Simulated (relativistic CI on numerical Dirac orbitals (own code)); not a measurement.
**Og: one ion under different settings**

Aim: see what numerical and physical settings do to the SCF, the total energy and the lowest levels of Og.

Program: relativistic CI on numerical Dirac orbitals (own code) version 3. Level of theory: Dirac-Coulomb-Breit CI, KLI orbitals optimised for each configuration, model QED (radiative potential, 1s self-energy scaled to tabulated hydrogen-like ionisation energies), numerical settings as typed. These are calculated values, not measurements, unless marked.

### Step 1. What is computed

```
ion            : Og (Og I)
nuclear charge : 118
electrons      : 118
isotope        : A = 295
```

### Step 2. The usual input

Settings of the run:

```ini
atom Og  Z=118  charge=0  electrons=118
nucleus A=295  rms_radius_fm=6.1352
hamiltonian dirac-coulomb  breit=on  qed=on  c_scale=1
orbitals kli  potential=per-configuration
slater_scale 1
correlation none
mixing on
grid step=0.0125 r_max=393.8
scf mixing=0.4 start=green max_iterations=150 tolerance=2e-08 node_fill=0.05
configurations
  [Rn] 5f14 6d10 7s2 7p6
  [Rn] 5f14 6d10 7s2 7p5 7d
  [Rn] 5f14 6d10 7s2 7p5 8s
end
```

Launch:

```console
python run_levels.py task.json out
```

task.json lists these runs, among others, and the program works through them in turn.

From the run's result record (rounded, not every field):

```text
{
  "status": "converged",
  "levels [i, E_cm, J2, conf, term, w_term, w_jj]": [
    [0, 0, 0, "7p6", "1S", 1, 1],
    [1, 29085.806, 4, "7p5 8s", "3P*", 0.9886, 0.9886],
    [2, 33389.748, 2, "7p5 8s", "1P*", 0.6246, 0.9624],
    [3, 47456.017, 0, "7p5 7d", "3P*", 0.9989, 0.9989],
    [4, 48379.447, 8, "7p5 7d", "3F*", 1, 1],
    [5, 48434.853, 2, "7p5 7d", "3P*", 0.8125, 0.7461],
    [6, 49067.433, 4, "7p5 7d", "3P*", 0.4873, 0.9404],
    [7, 49748.189, 6, "7p5 7d", "3F*", 0.5372, 0.9999],
    [8, 50054.297, 6, "7p5 7d", "3D*", 0.7107, 0.9999],
    [9, 50691.905, 4, "7p5 7d", "3D*", 0.4164, 0.9491],
    [10, 53708.928, 2, "7p5 7d", "1P*", 0.612, 0.73],
    [11, 118634.88, 0, "7p5 8s", "3P*", 0.9989, 0.9989],
    [12, 119224.16, 2, "7p5 8s", "3P*", 0.651, 0.9986],
    [13, 138354.49, 4, "7p5 7d", "3P*", 0.4655, 0.9995],
    "... 3 more rows left out ..."
  ],
  "total_energy [Ha]": -54638.993418,
  "n_levels_all": 17,
  "overlap": 4.28196e-11,
  "scf_iterations": [12, 15, 14],
  "orbital_energies [Ha]": {"1s": -8132.58, "2s": -1697.87, "2p1/2": -1665.13, "2p3/2": -1123.63, "3s": -461.149, "3p1/2": -442.926, "3p3/2": -310.832, "3d3/2": -280.188, "3d5/2": -259.322, "4s": -135.897, "4p1/2": -126.46, "4p3/2": -88.1025, "4d3/2": -73.0293, "4d5/2": -67.2312, "4f5/2": -47.5853, "4f7/2": -45.8519, "5s": -37.4708, "5p1/2": -33.0582, "5p3/2": -21.7259, "5d3/2": -15.1919, "5d5/2": -13.6602, "5f5/2": -5.82328, "5f7/2": -5.46829, "6s": -8.06622, "6p1/2": -6.33325, "6p3/2": -3.6231, "6d3/2": -1.52194, "6d5/2": -1.27134, "7s": -1.08806, "7p1/2": -0.635917, "7p3/2": -0.303455},
  "configurations [conf, odd, states, E_av_Ha, breit_Ha, qed_Ha]": [
    ["7p6", 0, 1, -54806.33288, 98.99, 68.35],
    ["7p5 7d", 1, 60, -54805.97028, 98.99, 68.35],
    ["7p5 8s", 1, 12, -54806.05679, 98.99, 68.35]
  ],
  "scf_steps of the first configuration [iteration, E_Ha, residual, outer_eigenvalue_Ha]": [
    [1, -54768.83501, 3.18, -0.3856],
    [2, -54798.6882, 1.58, -0.2547],
    [3, -54805.04991, 0.637, -0.285],
    [4, -54806.29597, 0.0766, -0.3107],
    [5, -54806.32878, 0.00981, -0.3014],
    [6, -54806.3334, 0.0043, -0.3045],
    [7, -54806.33238, 0.00188, -0.3032],
    [8, -54806.33294, 0.00035, -0.3035],
    [9, -54806.33287, 7.14e-05, -0.3034],
    [10, -54806.33288, 9.62e-07, -0.3035],
    [11, -54806.33288, 6.32e-08, -0.3034],
    [12, -54806.33288, 8.72e-09, -0.3034]
  ]
}
```

Run time: 1 s. Hardware: 1 thread, shared host.

### Step 3. Node fill 0

Settings: those of step 2 with these lines changed.

```diff
@@ -8,3 +8,3 @@
 grid step=0.0125 r_max=393.8
-scf mixing=0.4 start=green max_iterations=150 tolerance=2e-08 node_fill=0.05
+scf mixing=0.4 start=green max_iterations=150 tolerance=2e-08 node_fill=0
 configurations
```

Main fields:

```text
{
  "status": "converged",
  "levels [i, E_cm, J2, conf, term, w_term]": [
    [0, 0, 0, "7p6", "1S", 1],
    [1, 29360.932, 4, "7p5 8s", "3P*", 0.9882],
    [2, 33668.477, 2, "7p5 8s", "1P*", 0.6237],
    [3, 47731.851, 0, "7p5 7d", "3P*", 0.9989],
    [4, 48623.84, 8, "7p5 7d", "3F*", 1],
    [5, 48723.16, 2, "7p5 7d", "3P*", 0.8129],
    [6, 49330.295, 4, "7p5 7d", "3P*", 0.4861],
    [7, 50083.049, 6, "7p5 7d", "3F*", 0.5402],
    "... 9 more rows left out ..."
  ],
  "total_energy [Ha]": -54638.956842,
  "n_levels_all": 17,
  "overlap": 4.28214e-11,
  "scf_iterations": [12, 14, 14],
  "orbital_energies [Ha]": {"1s": -8133.52, "2s": -1698.48, "2p1/2": -1665.79, "2p3/2": -1124.17, "3s": -461.455, "3p1/2": -443.257, "3p3/2": -311.108, "3d3/2": -280.49, "3d5/2": -259.606, "4s": -136.047, "4p1/2": -126.62, "4p3/2": -88.2352, "4d3/2": -73.1674, "4d5/2": -67.3616, "4f5/2": -47.718, "4f7/2": -45.9808, "5s": -37.5297, "5p1/2": -33.1197, "5p3/2": -21.7654, "5d3/2": -15.2311, "5d5/2": -13.6962, "5f5/2": -5.85497, "5f7/2": -5.49869, "6s": -8.08986, "6p1/2": -6.35598, "6p3/2": -3.63643, "6d3/2": -1.53212, "6d5/2": -1.28023, "7s": -1.09398, "7p1/2": -0.640688, "7p3/2": -0.305798},
  "configurations [conf, odd, states, E_av_Ha, breit_Ha, qed_Ha]": [
    ["7p6", 0, 1, -54806.33717, 99.03, 68.35],
    ["7p5 7d", 1, 60, -54805.97446, 99.02, 68.35],
    ["7p5 8s", 1, 12, -54806.06108, 99.02, 68.35]
  ],
  "scf_steps of the first configuration [iteration, E_Ha, residual, outer_eigenvalue_Ha]": [
    [1, -54768.83501, 3.16, -0.3856],
    [2, -54798.55779, 1.58, -0.257],
    [3, -54805.02653, 0.631, -0.2871],
    [4, -54806.30522, 0.075, -0.313],
    [5, -54806.33448, 0.00959, -0.3038],
    [6, -54806.33703, 0.00426, -0.3069],
    [7, -54806.33694, 0.00187, -0.3055],
    [8, -54806.33719, 0.000345, -0.3059],
    [9, -54806.33717, 7.2e-05, -0.3058],
    [10, -54806.33717, 8.53e-07, -0.3058],
    [11, -54806.33717, 5.82e-08, -0.3058],
    [12, -54806.33717, 8.64e-09, -0.3058]
  ]
}
```

It took 1.1 s on 1 thread, shared host.

### Step 4. Speed-of-light factor 2

Settings of the run:

```ini
atom Og  Z=118  charge=0  electrons=118
nucleus A=295  rms_radius_fm=6.1352
hamiltonian dirac-coulomb  breit=on  qed=on  c_scale=2
orbitals kli  potential=per-configuration
slater_scale 1
correlation none
mixing on
grid step=0.0125 r_max=393.8
scf mixing=0.4 start=green max_iterations=150 tolerance=2e-08 node_fill=0.05
configurations
  [Rn] 5f14 6d10 7s2 7p6
  [Rn] 5f14 6d10 7s2 7p5 7d
  [Rn] 5f14 6d10 7s2 7p5 8s
end
```

Main fields:

```text
{
  "status": "converged",
  "levels [i, E_cm, J2, conf, term, w_term]": [
    [0, 0, 0, "7p6", "1S", 1],
    [1, 53273.103, 4, "7p5 8s", "3P*", 0.9539],
    [2, 54485.375, 2, "7p5 8s", "1P*", 0.5344],
    [3, 59009.515, 0, "7p5 7d", "3P*", 0.8828],
    [4, 60447.946, 2, "7p5 7d", "3P*", 0.7916],
    [5, 61793.928, 8, "7p5 7d", "3F*", 1],
    [6, 62378.987, 4, "7p5 7d", "3P*", 0.6549],
    [7, 62895.674, 6, "7p5 7d", "3F*", 0.6653],
    "... 9 more rows left out ..."
  ],
  "total_energy [Ha]": -47710.127714,
  "n_levels_all": 17,
  "overlap": 6.32587e-11,
  "scf_iterations": [11, 14, 12],
  "orbital_energies [Ha]": {"1s": -6508.85, "2s": -1219.04, "2p1/2": -1188.07, "2p3/2": -1108.28, "3s": -335.03, "3p1/2": -319.374, "3p3/2": -300.256, "3d3/2": -272.318, "3d5/2": -267.338, "4s": -98.5318, "4p1/2": -90.7539, "4p3/2": -85.1915, "4d3/2": -71.2145, "4d5/2": -69.8446, "4f5/2": -50.483, "4f7/2": -50.0262, "5s": -26.3991, "5p1/2": -22.8817, "5p3/2": -21.2504, "5d3/2": -15.113, "5d5/2": -14.7485, "5f5/2": -6.86695, "5f7/2": -6.76987, "6s": -5.41756, "6p1/2": -4.12129, "6p3/2": -3.74498, "6d3/2": -1.71775, "6d5/2": -1.65383, "7s": -0.718222, "7p1/2": -0.418209, "7p3/2": -0.374188},
  "configurations [conf, odd, states, E_av_Ha, breit_Ha, qed_Ha]": [
    ["7p6", 0, 1, -47760.08917, 19.56, 30.4],
    ["7p5 7d", 1, 60, -47759.78247, 19.56, 30.4],
    ["7p5 8s", 1, 12, -47759.82543, 19.56, 30.4]
  ],
  "scf_steps of the first configuration [iteration, E_Ha, residual, outer_eigenvalue_Ha]": [
    [1, -47757.28543, 0.93, -0.2983],
    [2, -47759.26679, 0.53, -0.3236],
    [3, -47760.08401, 0.0448, -0.371],
    [4, -47760.08737, 0.00899, -0.3755],
    [5, -47760.08909, 0.000494, -0.374],
    [6, -47760.08916, 8.99e-05, -0.3742],
    [7, -47760.08916, 3.64e-05, -0.3742],
    [8, -47760.08917, 6.19e-06, -0.3742],
    [9, -47760.08917, 5.11e-07, -0.3742],
    [10, -47760.08917, 1.42e-07, -0.3742],
    [11, -47760.08917, 6.54e-09, -0.3742]
  ]
}
```

Wall time 0.77 s (1 thread, shared host).

With a scaled speed of light this is not the real ion; the QED potentials keep the true α and change only through the orbitals.

### Step 5. Speed-of-light factor 1.25

Settings: those of step 4 with these lines changed.

```diff
@@ -2,3 +2,3 @@
 nucleus A=295  rms_radius_fm=6.1352
-hamiltonian dirac-coulomb  breit=on  qed=on  c_scale=2
+hamiltonian dirac-coulomb  breit=on  qed=on  c_scale=1.25
 orbitals kli  potential=per-configuration
```

Main fields:

```text
{
  "status": "converged",
  "levels [i, E_cm, J2, conf, term, w_term]": [
    [0, 0, 0, "7p6", "1S", 1],
    [1, 43527.353, 4, "7p5 8s", "3P*", 0.9787],
    [2, 45567.461, 2, "7p5 8s", "1P*", 0.6124],
    [3, 54570.452, 0, "7p5 7d", "3P*", 0.993],
    [4, 55779.444, 2, "7p5 7d", "3P*", 0.8196],
    [5, 56222.744, 8, "7p5 7d", "3F*", 1],
    [6, 56986.054, 4, "7p5 7d", "3P*", 0.5223],
    [7, 57394.106, 6, "7p5 7d", "3F*", 0.5665],
    "... 9 more rows left out ..."
  ],
  "total_energy [Ha]": -50593.859519,
  "n_levels_all": 17,
  "overlap": 4.69487e-11,
  "scf_iterations": [11, 14, 13],
  "orbital_energies [Ha]": {"1s": -7180.83, "2s": -1411.62, "2p1/2": -1375.37, "2p3/2": -1117.92, "3s": -386.456, "3p1/2": -368.603, "3p3/2": -306.209, "3d3/2": -276.9, "3d5/2": -263.801, "4s": -113.841, "4p1/2": -105.029, "4p3/2": -86.8743, "4d3/2": -72.3314, "4d5/2": -68.7081, "4f5/2": -49.1686, "4f7/2": -48.025, "5s": -30.899, "5p1/2": -26.9037, "5p3/2": -21.5602, "5d3/2": -15.2127, "5d5/2": -14.2514, "5f5/2": -6.37252, "5f7/2": -6.13358, "6s": -6.45558, "6p1/2": -4.95473, "6p3/2": -3.70564, "6d3/2": -1.63373, "6d5/2": -1.47017, "7s": -0.85264, "7p1/2": -0.48993, "7p3/2": -0.342166},
  "configurations [conf, odd, states, E_av_Ha, breit_Ha, qed_Ha]": [
    ["7p6", 0, 1, -50692.99241, 55.18, 43.96],
    ["7p5 7d", 1, 60, -50692.6714, 55.17, 43.96],
    ["7p5 8s", 1, 12, -50692.73086, 55.18, 43.96]
  ],
  "scf_steps of the first configuration [iteration, E_Ha, residual, outer_eigenvalue_Ha]": [
    [1, -50680.75376, 1.8, -0.3392],
    [2, -50690.19667, 0.909, -0.2888],
    [3, -50692.61317, 0.359, -0.3224],
    [4, -50692.9842, 0.0359, -0.3458],
    [5, -50692.99136, 0.00528, -0.3416],
    [6, -50692.99237, 0.000841, -0.3422],
    [7, -50692.99235, 0.000158, -0.3422],
    [8, -50692.99242, 1.97e-05, -0.3421],
    [9, -50692.99241, 3.01e-06, -0.3422],
    [10, -50692.99241, 6.91e-07, -0.3422],
    [11, -50692.99241, 8.47e-09, -0.3422]
  ]
}
```

Wall time 0.81 s (1 thread, shared host).

A changed speed of light describes a fictitious ion. The QED potentials keep the true α.

### Step 6. Grid step 0.02

Settings of the run:

```ini
atom Og  Z=118  charge=0  electrons=118
nucleus A=295  rms_radius_fm=6.1352
hamiltonian dirac-coulomb  breit=on  qed=on  c_scale=1
orbitals kli  potential=per-configuration
slater_scale 1
correlation none
mixing on
grid step=0.02 r_max=393.8
scf mixing=0.4 start=green max_iterations=150 tolerance=2e-08 node_fill=0.05
configurations
  [Rn] 5f14 6d10 7s2 7p6
  [Rn] 5f14 6d10 7s2 7p5 7d
  [Rn] 5f14 6d10 7s2 7p5 8s
end
```

Main fields:

```text
{
  "status": "converged",
  "levels [i, E_cm, J2, conf, term, w_term]": [
    [0, 0, 0, "7p6", "1S", 1],
    [1, 29085.796, 4, "7p5 8s", "3P*", 0.9886],
    [2, 33389.738, 2, "7p5 8s", "1P*", 0.6246],
    [3, 47456.005, 0, "7p5 7d", "3P*", 0.9989],
    [4, 48379.434, 8, "7p5 7d", "3F*", 1],
    [5, 48434.839, 2, "7p5 7d", "3P*", 0.8125],
    [6, 49067.419, 4, "7p5 7d", "3P*", 0.4873],
    [7, 49748.174, 6, "7p5 7d", "3F*", 0.5372],
    "... 9 more rows left out ..."
  ],
  "total_energy [Ha]": -54638.993,
  "n_levels_all": 17,
  "overlap": 8.68984e-10,
  "scf_iterations": [12, 15, 14],
  "orbital_energies [Ha]": {"1s": -8132.58, "2s": -1697.87, "2p1/2": -1665.13, "2p3/2": -1123.63, "3s": -461.149, "3p1/2": -442.926, "3p3/2": -310.832, "3d3/2": -280.188, "3d5/2": -259.322, "4s": -135.897, "4p1/2": -126.46, "4p3/2": -88.1025, "4d3/2": -73.0293, "4d5/2": -67.2312, "4f5/2": -47.5853, "4f7/2": -45.8519, "5s": -37.4708, "5p1/2": -33.0582, "5p3/2": -21.7259, "5d3/2": -15.1919, "5d5/2": -13.6602, "5f5/2": -5.82328, "5f7/2": -5.46829, "6s": -8.06622, "6p1/2": -6.33325, "6p3/2": -3.6231, "6d3/2": -1.52194, "6d5/2": -1.27134, "7s": -1.08806, "7p1/2": -0.635917, "7p3/2": -0.303455},
  "configurations [conf, odd, states, E_av_Ha, breit_Ha, qed_Ha]": [
    ["7p6", 0, 1, -54806.33229, 98.99, 68.35],
    ["7p5 7d", 1, 60, -54805.9697, 98.99, 68.35],
    ["7p5 8s", 1, 12, -54806.05621, 98.99, 68.35]
  ],
  "scf_steps of the first configuration [iteration, E_Ha, residual, outer_eigenvalue_Ha]": [
    [1, -54768.83443, 3.18, -0.3856],
    [2, -54798.68762, 1.58, -0.2547],
    [3, -54805.04931, 0.637, -0.285],
    [4, -54806.29538, 0.0766, -0.3107],
    [5, -54806.32819, 0.00981, -0.3014],
    [6, -54806.33282, 0.0043, -0.3045],
    [7, -54806.33179, 0.00188, -0.3032],
    [8, -54806.33236, 0.00035, -0.3035],
    [9, -54806.33228, 7.14e-05, -0.3034],
    [10, -54806.33229, 9.62e-07, -0.3035],
    [11, -54806.33229, 6.32e-08, -0.3034],
    [12, -54806.33229, 8.72e-09, -0.3034]
  ]
}
```

Run time: 0.53 s. Hardware: 1 thread, shared host.

### Step 7. Node fill 50

Settings: those of step 6 with these lines changed.

```diff
@@ -7,4 +7,4 @@
 mixing on
-grid step=0.02 r_max=393.8
-scf mixing=0.4 start=green max_iterations=150 tolerance=2e-08 node_fill=0.05
+grid step=0.0125 r_max=393.8
+scf mixing=0.4 start=green max_iterations=75 tolerance=2e-08 node_fill=50
 configurations
```

Main fields:

```text
{
  "status": "converged",
  "levels [i, E_cm, J2, conf, term, w_term]": [
    [0, 0, 0, "7p6", "1S", 1],
    [1, 16919.471, 4, "7p5 8s", "3P*", 0.9927],
    [2, 21163.691, 2, "7p5 8s", "1P*", 0.6364],
    [3, 35735.035, 0, "7p5 7d", "3P*", 0.9997],
    [4, 36531.93, 2, "7p5 7d", "3P*", 0.7994],
    [5, 36896.794, 8, "7p5 7d", "3F*", 1],
    [6, 37357.278, 6, "7p5 7d", "3F*", 0.5295],
    [7, 37363.483, 4, "7p5 7d", "3P*", 0.5021],
    "... 9 more rows left out ..."
  ],
  "total_energy [Ha]": -54637.129807,
  "n_levels_all": 17,
  "overlap": 4.25745e-11,
  "scf_iterations": [13, 14, 14],
  "orbital_energies [Ha]": {"1s": -8102.23, "2s": -1683.41, "2p1/2": -1648.08, "2p3/2": -1111.84, "3s": -454.352, "3p1/2": -435.709, "3p3/2": -305.296, "3d3/2": -274.483, "3d5/2": -254.006, "4s": -132.507, "4p1/2": -123.033, "4p3/2": -85.4175, "4d3/2": -70.3796, "4d5/2": -64.7598, "4f5/2": -45.1394, "4f7/2": -43.4774, "5s": -36.0991, "5p1/2": -31.7126, "5p3/2": -20.5952, "5d3/2": -14.1724, "5d5/2": -12.6998, "5f5/2": -5.04331, "5f7/2": -4.71238, "6s": -7.53585, "6p1/2": -5.83341, "6p3/2": -3.22498, "6d3/2": -1.2248, "6d5/2": -1.0, "7s": -0.924851, "7p1/2": -0.502634, "7p3/2": -0.229586},
  "configurations [conf, odd, states, E_av_Ha, breit_Ha, qed_Ha]": [
    ["7p6", 0, 1, -54803.20144, 98.02, 68.05],
    ["7p5 7d", 1, 60, -54802.8544, 98.02, 68.05],
    ["7p5 8s", 1, 12, -54802.94134, 98.02, 68.05]
  ],
  "scf_steps of the first configuration [iteration, E_Ha, residual, outer_eigenvalue_Ha]": [
    [1, -54768.83501, 3.74, -0.3856],
    [2, -54799.99345, 1.81, -0.1971],
    [3, -54803.39931, 0.797, -0.2231],
    [4, -54803.17091, 0.12, -0.2348],
    [5, -54803.16436, 0.0175, -0.227],
    [6, -54803.22251, 0.00562, -0.2307],
    [7, -54803.1947, 0.00209, -0.2293],
    [8, -54803.20197, 0.000177, -0.2296],
    [9, -54803.20147, 3.44e-05, -0.2296],
    [10, -54803.20144, 8.21e-06, -0.2296],
    [11, -54803.20144, 1.51e-07, -0.2296],
    [12, -54803.20144, 5.23e-08, -0.2296],
    [13, -54803.20144, 1.8e-08, -0.2296]
  ]
}
```

It took 0.96 s on 1 thread, shared host.

A bad setting: its result is shown only for the comparison.

### Step 8. The runs side by side

| setting | total energy less usual (Ha) | largest shift of a level among the lowest eight of both runs, same label and place (cm⁻¹) | SCF iterations | time | lowest level | kind of change |
| --- | --- | --- | --- | --- | --- | --- |
| usual | 0 | 0 | 41 | 1 s | 7p6 1S0 | - |
| node fill 0 | 0.0366 | 335 | 40 | 1.1 s | 7p6 1S0 | numerical |
| speed-of-light factor 2 | 6.93e+03 | 24200 | 37 | 0.77 s | 7p6 1S0 | unphysical constant |
| speed-of-light factor 1.25 | 4.05e+03 | 14400 | 38 | 0.81 s | 7p6 1S0 | unphysical constant |
| grid step 0.02 | 0.000418 | 0.0148 | 41 | 0.53 s | 7p6 1S0 | numerical |
| node fill 50 | 1.86 | 12400 | 41 | 0.96 s | 7p6 1S0 | unsound |

### Step 9. Outcome

| quantity | value |
| --- | --- |
| lowest level, usual settings | 7p6 1S0 |
| total energy | -54638.9934 Ha |
| first excitation | 29086 cm⁻¹ |

In words: Among the runs whose levels can be followed, they move most under «speed-of-light factor 2» (unphysical constant), by up to 24200 cm⁻¹. Only the listed configurations are in the model. Near neutrality, missing correlation can shift configurations against each other by thousands of cm⁻¹.
